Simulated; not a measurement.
**GdO: the effect of functional**

The system is GdO.

```
Gd O
1.0
     3.11330    0.00000    0.00000
    -1.55665    2.69620    0.00000
     0.00000    0.00000    3.03843
Gd O
1 1
Cartesian
  0.0000 0.0000 0.0000
  1.5566 0.8987 1.5192
```

The cell comes from a database or a generator and needn't be the stable form of this composition.

Alike in all runs:

```yaml
Program: an electronic-structure code
Task: projected density of states
Potentials_or_basis: built-in PAW
k_mesh: 6 × 6 × 5
Occupations: fermi-dirac, width 0.05 eV
Spin: collinear spin, ferromagnetic start
Starting_moments: "[7.0, 0.0] μB"
```

```tsv
functional	cutoff	pressure (GPa)	moment (μB)
LDA	420 eV (not typed: the program's choice for these potentials)	16.9	6.90
PBEsol	420 eV (not typed: the program's choice for these potentials)	22.8	7.09
RPBE	420 eV (not typed: the program's choice for these potentials)	37.6	7.52
revPBE	420 eV (not typed: the program's choice for these potentials)	?	?
BLYP	420 eV (not typed: the program's choice for these potentials)	39.0	6.76
r2SCAN	500 eV (not typed: the program's choice for these potentials)	34.0	7.82
HSE06	420 eV (not typed: the program's choice for these potentials)	34.3	7.88
PBE0	420 eV (not typed: the program's choice for these potentials)	34.7	7.89
r2SCAN0	500 eV (not typed: the program's choice for these potentials)	35.2	7.96
```

Problem. What does the run with functional revPBE give?

Solution. Pressure 36.2 GPa; moment 7.51 μB.

Caveats: all runs use coarse meshes; spin-orbit coupling is left out, which moves the levels of the heavy elements; a cell with one magnetic atom can't hold antiferromagnetic order, which such compounds often take; the PAW data sets come from PBE, with cores solved anew for the run's functional, which leaves a small shift of forces and pressure; the density of states is complete only up to the lowest level of the last band computed; the pressure on the cell as given is tens of GPa (some runs); without U or exact exchange the f levels are misplaced, which can close gaps and shift moments and volumes (some runs); the magnetic or orbital state may not be the lowest (some runs).

Runs at the PBE level aren't shown here.

Timing: 9 timed runs behind this (inputs of 2 atoms) needed 4.5 to 82 s of wall time each (median 11 s), on 2 threads of Arm Neoverse V2. Launch command: `dft run input.yaml --threads 2 --pin off --max-ram 5632MiB --backend cpu --events-out ev --progress --plain --runs-dir out`. The hosts were shared, so the times are rough. The program was a development build.
